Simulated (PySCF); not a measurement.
# CoN₅H₁₅ (+3): ligand-field states, spin distribution, part 2 of 2

PySCF 2.14.0. Atoms count from 0.

## 6. Spin distribution: unrestricted DFT, spin states

The job: settings as JSON, then the geometry in Å.

```
{"job": {"kind": "spin", "xc": "B3LYP"}, "charge": 3, "metal": "Co", "open_shell": "d6"}
Co     0.000000     0.000000     0.000000
N     -0.070824     0.147763     2.085088
H     -1.023499     0.175096     2.460413
H      0.386838    -0.658450     2.522527
H      0.412477     0.978849     2.439362
N     -0.065042     0.136614    -2.082998
H      0.414358    -0.658181    -2.517887
H     -1.018629     0.135480    -2.457795
H      0.394471     0.978873    -2.442581
N     -1.025235     1.773316     0.023725
H     -1.901917     1.679578     0.549269
H     -0.472676     2.502688     0.489123
H     -1.265495     2.123484    -0.908249
N     -0.763140    -1.867322     0.011167
H     -0.390759    -2.438400     0.777108
H     -1.781990    -1.831473     0.136605
H     -0.587918    -2.377301    -0.860536
N      2.002213    -0.274438     0.011801
H      2.319874    -0.836254     0.808460
H      2.347992    -0.732199    -0.837440
H      2.481848     0.631364     0.076850
```

Level: unrestricted DFT energies of the spin multiplicities at one geometry, beside CASSCF and NEVPT2 of the metal shell.

What it wrote:

```text
multiplicity 5
final grid: 148832 points
cycle   1  E = -1675.6858824281  dE = -3.225e-02  |g| = 4.228e-01  |ddm| = 6.559e-01
cycle   2  E = -1675.4240987481  dE =  2.618e-01  |g| = 1.148e+00  |ddm| = 7.236e-01
cycle   3  E = -1675.7303661394  dE = -3.063e-01  |g| = 4.527e-02  |ddm| = 4.843e-01
cycle   4  E = -1675.7310975472  dE = -7.314e-04  |g| = 2.449e-02  |ddm| = 5.893e-02
cycle   5  E = -1675.7312971490  dE = -1.996e-04  |g| = 1.530e-02  |ddm| = 1.977e-02
cycle   6  E = -1675.7313671424  dE = -6.999e-05  |g| = 1.224e-03  |ddm| = 9.710e-03
cycle   7  E = -1675.7313683190  dE = -1.177e-06  |g| = 9.694e-04  |ddm| = 2.360e-03
cycle   8  E = -1675.7313686976  dE = -3.787e-07  |g| = 3.423e-04  |ddm| = 7.409e-04
converged SCF energy = -1675.7313686976
multiplicity 3
final grid: 148832 points
cycle   1  E = -1675.7273999238  dE = -6.754e-02  |g| = 3.096e-01  |ddm| = 6.676e-01
cycle   2  E = -1675.4846655367  dE =  2.427e-01  |g| = 1.060e+00  |ddm| = 6.273e-01
cycle   3  E = -1675.7540028387  dE = -2.693e-01  |g| = 6.166e-02  |ddm| = 4.232e-01
cycle   4  E = -1675.7555974557  dE = -1.595e-03  |g| = 2.057e-02  |ddm| = 6.134e-02
cycle   5  E = -1675.7557797716  dE = -1.823e-04  |g| = 1.730e-02  |ddm| = 2.130e-02
cycle   6  E = -1675.7559199958  dE = -1.402e-04  |g| = 2.629e-03  |ddm| = 1.594e-02
cycle   7  E = -1675.7559429268  dE = -2.293e-05  |g| = 3.926e-03  |ddm| = 1.089e-02
cycle   8  E = -1675.7559501681  dE = -7.241e-06  |g| = 1.780e-03  |ddm| = 4.659e-03
cycle   9  E = -1675.7559513104  dE = -1.142e-06  |g| = 2.123e-04  |ddm| = 1.717e-03
cycle  10  E = -1675.7559513351  dE = -2.466e-08  |g| = 1.736e-04  |ddm| = 3.345e-04
converged SCF energy = -1675.7559513351
multiplicity 1
final grid: 148832 points
cycle   1  E = -1675.7042560959  dE = -7.847e-02  |g| = 2.953e-01  |ddm| = 6.849e-01
cycle   2  E = -1675.4288755159  dE =  2.754e-01  |g| = 1.111e+00  |ddm| = 6.448e-01
cycle   3  E = -1675.7288999006  dE = -3.000e-01  |g| = 6.917e-02  |ddm| = 4.325e-01
cycle   4  E = -1675.7307999939  dE = -1.900e-03  |g| = 2.317e-02  |ddm| = 6.821e-02
cycle   5  E = -1675.7309419906  dE = -1.420e-04  |g| = 1.764e-02  |ddm| = 1.936e-02
cycle   6  E = -1675.7310203433  dE = -7.835e-05  |g| = 4.843e-03  |ddm| = 6.987e-03
cycle   7  E = -1675.7310262668  dE = -5.923e-06  |g| = 1.497e-03  |ddm| = 1.749e-03
cycle   8  E = -1675.7310268793  dE = -6.125e-07  |g| = 2.227e-04  |ddm| = 8.422e-04
converged SCF energy = -1675.7310268793
```

Run time: 47 s. Hardware: 1 thread of AMD EPYC 9R45, shared host; peak memory 1.1 GiB.

## 7. Spin distribution: unrestricted DFT, spin states

The job, as its differences from that of step 6:

```diff
@@ -1,2 +1,2 @@
-{"job": {"kind": "spin", "xc": "B3LYP"}, "charge": 3, "metal": "Co", "open_shell": "d6"}
+{"job": {"kind": "spin", "xc": "PBE0"}, "charge": 3, "metal": "Co", "open_shell": "d6"}
 Co     0.000000     0.000000     0.000000
```

With the program's defaults for keys left out, this is: unrestricted DFT energies of the spin multiplicities at one geometry, beside CASSCF and NEVPT2 of the metal shell.

What it wrote:

```text
multiplicity 5
final grid: 148832 points
cycle   1  E = -1675.1110119832  dE = -3.466e-02  |g| = 3.071e-01  |ddm| = 5.064e-01
cycle   2  E = -1675.0030543473  dE =  1.080e-01  |g| = 7.559e-01  |ddm| = 5.007e-01
cycle   3  E = -1675.1351364845  dE = -1.321e-01  |g| = 2.896e-02  |ddm| = 3.213e-01
cycle   4  E = -1675.1354899884  dE = -3.535e-04  |g| = 1.720e-02  |ddm| = 3.382e-02
cycle   5  E = -1675.1355677104  dE = -7.772e-05  |g| = 1.394e-02  |ddm| = 1.430e-02
cycle   6  E = -1675.1356275638  dE = -5.985e-05  |g| = 8.936e-04  |ddm| = 1.063e-02
cycle   7  E = -1675.1356288220  dE = -1.258e-06  |g| = 7.654e-04  |ddm| = 2.271e-03
cycle   8  E = -1675.1356290544  dE = -2.325e-07  |g| = 3.012e-04  |ddm| = 6.523e-04
converged SCF energy = -1675.1356290544
multiplicity 3
final grid: 148832 points
cycle   1  E = -1675.1341048513  dE = -6.188e-02  |g| = 2.302e-01  |ddm| = 5.329e-01
cycle   2  E = -1675.0217295780  dE =  1.124e-01  |g| = 7.339e-01  |ddm| = 4.541e-01
cycle   3  E = -1675.1504243359  dE = -1.287e-01  |g| = 4.081e-02  |ddm| = 2.898e-01
cycle   4  E = -1675.1512803786  dE = -8.560e-04  |g| = 1.464e-02  |ddm| = 4.319e-02
cycle   5  E = -1675.1514516753  dE = -1.713e-04  |g| = 1.762e-02  |ddm| = 2.086e-02
cycle   6  E = -1675.1516611156  dE = -2.094e-04  |g| = 3.685e-03  |ddm| = 2.146e-02
cycle   7  E = -1675.1517265087  dE = -6.539e-05  |g| = 3.946e-03  |ddm| = 1.994e-02
cycle   8  E = -1675.1517357070  dE = -9.198e-06  |g| = 1.427e-03  |ddm| = 6.136e-03
cycle   9  E = -1675.1517366324  dE = -9.253e-07  |g| = 1.953e-04  |ddm| = 1.699e-03
converged SCF energy = -1675.1517366324
multiplicity 1
final grid: 148832 points
cycle   1  E = -1675.1036932126  dE = -7.202e-02  |g| = 2.175e-01  |ddm| = 5.510e-01
cycle   2  E = -1674.9747846010  dE =  1.289e-01  |g| = 7.705e-01  |ddm| = 4.663e-01
cycle   3  E = -1675.1185580902  dE = -1.438e-01  |g| = 4.437e-02  |ddm| = 2.944e-01
cycle   4  E = -1675.1194121023  dE = -8.540e-04  |g| = 1.456e-02  |ddm| = 4.720e-02
cycle   5  E = -1675.1194294124  dE = -1.731e-05  |g| = 1.738e-02  |ddm| = 1.387e-02
cycle   6  E = -1675.1195086184  dE = -7.921e-05  |g| = 3.387e-03  |ddm| = 7.501e-03
cycle   7  E = -1675.1195116522  dE = -3.034e-06  |g| = 7.885e-04  |ddm| = 1.529e-03
cycle   8  E = -1675.1195118916  dE = -2.394e-07  |g| = 4.700e-04  |ddm| = 9.024e-04
converged SCF energy = -1675.1195118916
```

Run time: 46 s. Hardware: 1 thread of AMD EPYC 9R45, shared host; peak memory 1.1 GiB.

## 8. Ligand-field states: state-averaged CASSCF (basis x2c-TZVPall) in water

The job, as its differences from that of step 7:

```diff
@@ -1,2 +1,2 @@
-{"job": {"kind": "spin", "xc": "PBE0"}, "charge": 3, "metal": "Co", "open_shell": "d6"}
+{"job": {"kind": "lf", "basis": "x2c-TZVPall", "nevpt": true, "solvent": "water"}, "charge": 3, "metal": "Co", "open_shell": "d6"}
 Co     0.000000     0.000000     0.000000
```

With the program's defaults for keys left out, this is: state-averaged CASSCF of the metal d shell, SC-NEVPT2 on the averaged canonical orbitals, state-interaction spin-orbit coupling.

What it wrote:

```text
basis functions 293, electrons 74, active (6e, 5o)
stage 1: DIIS on the effective Fock matrix, level shift 0.30
cycle   1  E = -1671.0018103712  dE = -1.671e+03  max|g| = 6.176e-01
cycle   2  E = -1671.2144874188  dE = -2.127e-01  max|g| = 1.429e+00
cycle   3  E = -1672.2552874173  dE = -1.041e+00  max|g| = 4.959e-01
cycle   4  E = -1671.4948052511  dE =  7.605e-01  max|g| = 7.295e-01
cycle   5  E = -1671.8587410210  dE = -3.639e-01  max|g| = 5.120e-01
cycle   6  E = -1671.9788889602  dE = -1.201e-01  max|g| = 3.227e-01
cycle   7  E = -1672.1322487002  dE = -1.534e-01  max|g| = 2.294e-01
cycle   8  E = -1672.2593057712  dE = -1.271e-01  max|g| = 2.405e-01
cycle   9  E = -1672.3717312820  dE = -1.124e-01  max|g| = 2.405e-01
cycle  10  E = -1672.4556037089  dE = -8.387e-02  max|g| = 1.626e-01
cycle  11  E = -1672.5274385851  dE = -7.183e-02  max|g| = 1.403e-01
cycle  12  E = -1672.5995229896  dE = -7.208e-02  max|g| = 1.598e-01
cycle  13  E = -1672.6174328385  dE = -1.791e-02  max|g| = 1.525e-01
cycle  14  E = -1672.6074985244  dE =  9.934e-03  max|g| = 1.405e-01
cycle  15  E = -1672.5941471149  dE =  1.335e-02  max|g| = 1.129e-01
stage 2: quasi-Newton rotations from the point of smallest gradient
cycle  17  E = -1672.6443547723  dE = -5.021e-02  max|g| = 1.126e-01
cycle  18  E = -1672.6641169755  dE = -1.976e-02  max|g| = 5.457e-02
cycle  19  E = -1672.6719808587  dE = -7.864e-03  max|g| = 1.952e-02
cycle  20  E = -1672.6727577330  dE = -7.769e-04  max|g| = 3.014e-03
cycle  21  E = -1672.6727859049  dE = -2.817e-05  max|g| = 9.505e-04
cycle  22  E = -1672.6727899761  dE = -4.071e-06  max|g| = 2.899e-04
cycle  23  E = -1672.6727905736  dE = -5.976e-07  max|g| = 1.580e-04
cycle  24  E = -1672.6727906388  dE = -6.511e-08  max|g| = 5.654e-05
cycle  25  E = -1672.6727906460  dE = -7.242e-09  max|g| = 2.538e-05
cycle  26  E = -1672.6727906473  dE = -1.316e-09  max|g| = 1.037e-05
cycle  27  E = -1672.6727906475  dE = -2.167e-10  max|g| = 4.543e-06
converged average energy = -1672.6727906475

 mult deg   label        CASSCF/cm-1   NEVPT2/cm-1
   3   1   3H                  0.0           0.0
   5   1   5D             -10460.0        1270.3
   5   1   5D              -9198.4        2579.9
   5   1   5D              -8167.3        5947.8
   1   1   1G               8812.7        6009.2
   3   1   3H               3814.8        7220.2
   3   1   3F               5374.6        9172.2
   1   1   1I              10512.2       10215.4
   5   1   5D              -5027.9       10952.2
   3   1   3H               7549.0       13676.1
   3   1   3H               7244.8       13716.2
   1   1   1G              14918.4       16977.9
   3   1   3H              11075.4       20056.9
   1   1   1I              16480.7       20647.3
   3   1   3H              11503.0       20657.6
   3   1   3H              12300.6       21044.5
   1   1   1G              17344.1       21723.3
   5   1   5D               3824.8       23496.3
   3   1   3F              14546.0       23519.7
   3   1   3P              16256.8       25607.5
   3   1   3G              16600.4       26081.6
   3   1   3H              15616.1       26448.2
   1   1   1I              19806.0       26578.8
   3   1   3G              16560.4       27250.8
   3   1   3G              17961.6       27626.8
   1   1   1I              21282.3       28957.3
   3   1   3H              17527.0       29416.1
   1   1   1I              22478.2       29937.7
   3   1   3F              20392.4       30510.8
   3   1   3F              19284.3       30722.3
   1   1   1I              22832.2       32135.6
   3   1   3G              20038.7       32300.5
   3   1   3D              24912.4       32334.3
   3   1   3H              19559.7       32616.7
   1   1   1I              23954.3       33628.6
   3   1   3D              25381.0       33837.7
   3   1   3H              21029.7       34248.1
   3   1   3F              23263.4       34791.3
   3   1   3P              23622.7       36014.3
   3   1   3F              24023.1       36910.0
   1   1   1I              26626.5       37230.3
   1   1   1G              29275.5       37607.9
   1   1   1G              30447.8       39166.4
   3   1   3G              26097.9       39473.2
   1   1   1I              29385.2       40651.3
   1   1   1G              30403.2       41170.6
   1   1   1G              31360.6       42531.0
   1   1   1F              34749.4       43066.9
   1   1   1I              33989.8       44493.4
   1   1   1I              33955.2       44500.6
   1   1   1G              36183.6       45066.3
   1   1   1G              32299.4       45083.8
   3   1   3G              30308.0       46049.9
   3   1   3G              29854.3       46606.1
   1   1   1D              37202.9       47276.2
   3   1   3D              34571.3       47433.3
   1   1   1G              37136.0       48039.9
   3   1   3D              34236.7       48136.6
   3   1   3H              31010.7       48900.9
   1   1   1D              40530.5       49681.4

spin-orbit levels / cm-1
      0.00  x1  3H 0.90 5D 0.07
     50.82  x1  3H 0.89 5D 0.10
     87.33  x1  3H 0.91 5D 0.07
   1510.25  x1  5D 0.98
   1511.12  x1  5D 0.98
   1571.76  x1  5D 0.86 5D 0.08 3H 0.05
   1595.29  x1  5D 0.90 3H 0.06 5D 0.03
   1612.04  x1  5D 0.86 3H 0.08 5D 0.06
   2834.88  x1  5D 0.99
   2853.66  x1  5D 0.98
   2908.17  x1  5D 0.95
   3000.25  x1  5D 0.91 5D 0.06 3H 0.03
   3005.25  x1  5D 0.91 5D 0.06 3H 0.04
   5747.95  x1  5D 0.50 1G 0.28 3H 0.17
   5908.64  x1  5D 0.83 3H 0.13
   6061.45  x1  5D 0.88 3H 0.11
   6177.98  x1  5D 0.98
   6200.70  x1  5D 0.97
   6268.51  x1  1G 0.60 5D 0.38
   7550.26  x1  3H 0.80 5D 0.15
   7704.07  x1  3H 0.88 5D 0.11
   7837.74  x1  3H 0.78 5D 0.11 1G 0.09
   9398.65  x1  3F 0.82 1I 0.07 3H 0.06
   9483.25  x1  3F 0.96
   9570.66  x1  3F 0.90
  10617.71  x1  1I 0.88 3F 0.09
  11184.07  x1  5D 0.97
  11186.74  x1  5D 0.96
  11211.11  x1  5D 0.93
  11223.99  x1  5D 0.96
```

It took 30 s on 1 thread of AMD EPYC 9R45, shared host; peak memory 1.4 GiB.

Key values:

```csv
quantity,value
spin-orbit constant ζ,537 cm⁻¹
```

Powder susceptibility:

| T (K) | χT (cm³ K/mol) | μ(eff) |
| --- | --- | --- |
| 2 | 0.056 | 0.67 |
| 20 | 0.541 | 2.08 |
| 100 | 1.163 | 3.05 |
| 300 | 1.266 | 3.18 |

## 9. Ligand-field states: state-averaged CASSCF (avg hs) in water

The job, as its differences from that of step 8:

```diff
@@ -1,2 +1,2 @@
-{"job": {"kind": "lf", "basis": "x2c-TZVPall", "nevpt": true, "solvent": "water"}, "charge": 3, "metal": "Co", "open_shell": "d6"}
+{"job": {"kind": "lf", "basis": {"metal": "x2c-TZVPall", "ligand": "x2c-SVPall"}, "nevpt": true, "solvent": "water", "avg": "hs"}, "charge": 3, "metal": "Co", "open_shell": "d6"}
 Co     0.000000     0.000000     0.000000
```

Level: state-averaged CASSCF of the metal d shell, SC-NEVPT2 on the averaged canonical orbitals, state-interaction spin-orbit coupling.

What it wrote:

```text
basis functions 193, electrons 74, active (6e, 5o)
stage 1: DIIS on the effective Fock matrix, level shift 0.30
cycle   1  E = -1671.1942401947  dE = -1.671e+03  max|g| = 6.279e-01
cycle   2  E = -1671.5295890793  dE = -3.353e-01  max|g| = 1.266e+00
cycle   3  E = -1672.0845898147  dE = -5.550e-01  max|g| = 5.714e-01
cycle   4  E = -1671.5724042387  dE =  5.122e-01  max|g| = 6.129e-01
cycle   5  E = -1671.5170364461  dE =  5.537e-02  max|g| = 5.469e-01
cycle   6  E = -1671.7521299269  dE = -2.351e-01  max|g| = 3.523e-01
cycle   7  E = -1672.1408479447  dE = -3.887e-01  max|g| = 1.801e-01
cycle   8  E = -1672.2740225346  dE = -1.332e-01  max|g| = 9.028e-02
cycle   9  E = -1672.3048498696  dE = -3.083e-02  max|g| = 6.462e-02
cycle  10  E = -1672.3238998257  dE = -1.905e-02  max|g| = 7.503e-02
cycle  11  E = -1672.3076424557  dE =  1.626e-02  max|g| = 1.840e-01
cycle  12  E = -1672.2404403663  dE =  6.720e-02  max|g| = 2.684e-01
cycle  13  E = -1672.0687914763  dE =  1.716e-01  max|g| = 3.151e-01
cycle  14  E = -1671.8531125072  dE =  2.157e-01  max|g| = 3.445e-01
cycle  15  E = -1671.7071516231  dE =  1.460e-01  max|g| = 4.750e-01
stage 2: quasi-Newton rotations from the point of smallest gradient
cycle  17  E = -1672.3233149257  dE = -1.847e-02  max|g| = 5.708e-02
cycle  18  E = -1672.3657046401  dE = -4.239e-02  max|g| = 7.853e-02
cycle  19  E = -1672.4005397453  dE = -3.484e-02  max|g| = 1.386e-01
cycle  21  E = -1672.4771184484  dE = -7.658e-02  max|g| = 6.981e-02
cycle  22  E = -1672.5045497879  dE = -2.743e-02  max|g| = 8.656e-02
cycle  23  E = -1672.5112652360  dE = -6.715e-03  max|g| = 3.288e-02
cycle  24  E = -1672.5121604075  dE = -8.952e-04  max|g| = 4.230e-03
cycle  25  E = -1672.5122881218  dE = -1.277e-04  max|g| = 2.893e-03
cycle  26  E = -1672.5123014345  dE = -1.331e-05  max|g| = 8.615e-04
cycle  27  E = -1672.5123028580  dE = -1.424e-06  max|g| = 4.545e-04
cycle  28  E = -1672.5123030413  dE = -1.833e-07  max|g| = 1.751e-04
cycle  29  E = -1672.5123030753  dE = -3.398e-08  max|g| = 6.892e-05
cycle  30  E = -1672.5123030819  dE = -6.591e-09  max|g| = 4.752e-05
cycle  31  E = -1672.5123030831  dE = -1.236e-09  max|g| = 1.919e-05
cycle  32  E = -1672.5123030834  dE = -2.321e-10  max|g| = 5.974e-06
converged average energy = -1672.5123030834

 mult deg   label        CASSCF/cm-1   NEVPT2/cm-1
   5   1   5D                  0.0           0.0
   5   1   5D               1172.9        1215.9
   3   1   3H              11170.7        1802.8
   5   1   5D               2544.7        4011.3
   3   1   3H              15528.7        8127.9
   5   1   5D               5787.3        8603.7
   1   1   1G              20251.3        9027.9
   3   1   3F              17173.1       10055.6
   1   1   1I              22123.4       12529.5
   3   1   3H              19109.0       13973.6
   3   1   3H              19508.2       14056.2
   1   1   1G              26820.5       18495.2
   3   1   3H              22743.0       19915.7
   3   1   3H              23132.8       20431.5
   5   1   5D              14689.5       20698.2
   3   1   3H              23950.6       20790.7
   1   1   1I              28678.4       21724.5
   1   1   1G              29600.2       22778.8
   3   1   3F              26306.4       23046.9
   3   1   3P              27859.3       24854.1
   3   1   3G              28377.0       25463.4
   3   1   3H              27212.5       25563.0
   3   1   3G              28740.2       26777.6
   1   1   1I              31977.7       26938.5
   3   1   3G              29721.0       27020.3
   3   1   3H              29245.3       28356.2
   1   1   1I              33548.6       29304.3
   3   1   3F              31094.1       29718.6
   3   1   3F              32321.6       29993.3
   1   1   1I              34927.3       30206.9
   3   1   3H              31219.1       31017.8
   3   1   3G              32157.4       31396.8
   1   1   1I              35105.0       32152.0
   3   1   3D              37287.3       32267.0
   3   1   3H              32758.2       32663.1
   3   1   3D              37592.7       33287.5
   1   1   1I              36328.8       33471.8
   3   1   3F              35153.2       33754.9
   3   1   3P              35581.6       34380.2
   3   1   3F              35757.5       35254.0
   1   1   1I              38983.9       36821.1
   1   1   1D              43083.7       37403.5
   1   1   1G              41816.3       37504.8
   3   1   3G              37989.6       37786.5
   1   1   1I              41735.5       39760.5
   1   1   1G              43717.1       41625.3
   1   1   1G              42724.2       42039.1
   1   1   1F              47364.9       43231.6
   1   1   1G              46335.4       43847.7
   1   1   1I              46436.1       43961.4
   1   1   1G              44603.8       43962.4
   3   1   3G              42298.5       44364.8
   3   1   3G              41784.1       44527.5
   1   1   1G              48560.5       45119.4
   3   1   3D              46784.0       45864.6
   3   1   3D              46274.5       46264.5
   3   1   3H              42592.5       46390.0
   1   1   1G              49606.6       47133.7
   3   1   3H              43093.5       47222.7
   1   1   1D              49797.5       47425.1

spin-orbit levels / cm-1
      0.00  x1  5D 0.93 3H 0.06
     23.89  x1  5D 0.94 3H 0.05
     40.11  x1  5D 0.93 3H 0.04
    145.99  x1  5D 0.98
    146.09  x1  5D 0.98
   1131.16  x1  5D 0.77 3H 0.22
   1155.95  x1  5D 0.79 3H 0.19
   1206.55  x1  5D 0.78 3H 0.21
   1393.66  x1  5D 0.98
   1399.31  x1  5D 0.98
   2203.79  x1  3H 0.74 5D 0.20 5D 0.05
   2344.13  x1  3H 0.73 5D 0.19 5D 0.07
   2367.67  x1  3H 0.73 5D 0.22 5D 0.06
   4041.44  x1  5D 0.96
   4043.59  x1  5D 0.96
   4156.17  x1  5D 0.97
   4176.57  x1  5D 0.98
   4206.77  x1  5D 0.99
   8027.09  x1  3H 0.68 1G 0.20 3F 0.07
   8219.43  x1  3H 0.88 3F 0.05
   8403.85  x1  3H 0.97
   8749.91  x1  5D 0.96
   8754.25  x1  5D 0.93 3H 0.03
   8767.60  x1  5D 0.93
   8785.57  x1  5D 0.98
   8786.12  x1  5D 0.98
   9347.55  x1  1G 0.66 3H 0.25 3F 0.07
  10308.11  x1  3F 0.89 3H 0.04 5D 0.03
  10323.64  x1  3F 0.97
  10528.05  x1  3F 0.82 1G 0.13
```

It took 15 s on 1 thread of AMD EPYC 9R45, shared host; peak memory 0.91 GiB.

From this job:

```csv
quantity,value
spin-orbit constant ζ,556 cm⁻¹
```

Powder susceptibility:

| T (K) | χT (cm³ K/mol) | μ(eff) |
| --- | --- | --- |
| 2 | 0.308 | 1.57 |
| 20 | 2.292 | 4.28 |
| 100 | 3.117 | 4.99 |
| 300 | 3.283 | 5.12 |

## 10. Ligand field across the series

From the NEVPT2 states (cm⁻¹; the spread is that of the fitted one-electron ligand-field levels):

```csv
step,setting,ground state,next state,orbital spread,Racah B,ζ,"μ(eff), 300 K"
3,as given,3H,5D at 1994,21358,1145,537,3.10
8,basis x2c-TZVPall,3H,5D at 1270,20792,1137,537,3.18
9,avg hs,5D,5D at 1216,19481,1105,556,5.12
```

## 11. What came out

What follows sums up all 2 parts.

| quantity | value |
| --- | --- |
| rotational constants (main isotopes) | 2.14, 1.94, 1.68 GHz |
| spin-orbit constant ζ (step 3, state-averaged CASSCF in water) | 537 cm⁻¹ |
| ground multiplicity, μ(eff) at 300 K (step 3, 5 donors at 2.02 to 2.09 Å) | 3, 3.10 μB |
| ground multiplicity, μ(eff) at 300 K (step 8, 5 donors at 2.02 to 2.09 Å) | 3, 3.18 μB |
| ground multiplicity, μ(eff) at 300 K (step 9, 5 donors at 2.02 to 2.09 Å) | 5, 5.12 μB |

Relaxing lowered the energy by 0.551 eV in 31 steps; the close pair that moved most is Co0–N1, from 1.969 to 2.092 Å. No frequency check was run at this level, so the end point may be a saddle. In step 3 the ground spin is not settled: NEVPT2 puts multiplicity 3 lowest, 1994 cm⁻¹ below multiplicity 5, and CASSCF favours 5. In step 3, χT goes from 0.05 at 2 K to 1.20 cm³ K/mol at 300 K, as higher levels fill or mix in. In step 8 the ground spin is not settled: NEVPT2 puts multiplicity 3 lowest, 1270 cm⁻¹ below multiplicity 5, and CASSCF favours 5. The spread of the ligand-field levels runs from 19481 cm⁻¹ (avg hs) to 21358 cm⁻¹ (as given); μ(eff) at 300 K: 3.10 to 5.12 μB; the ground multiplicity changes (3, 5).
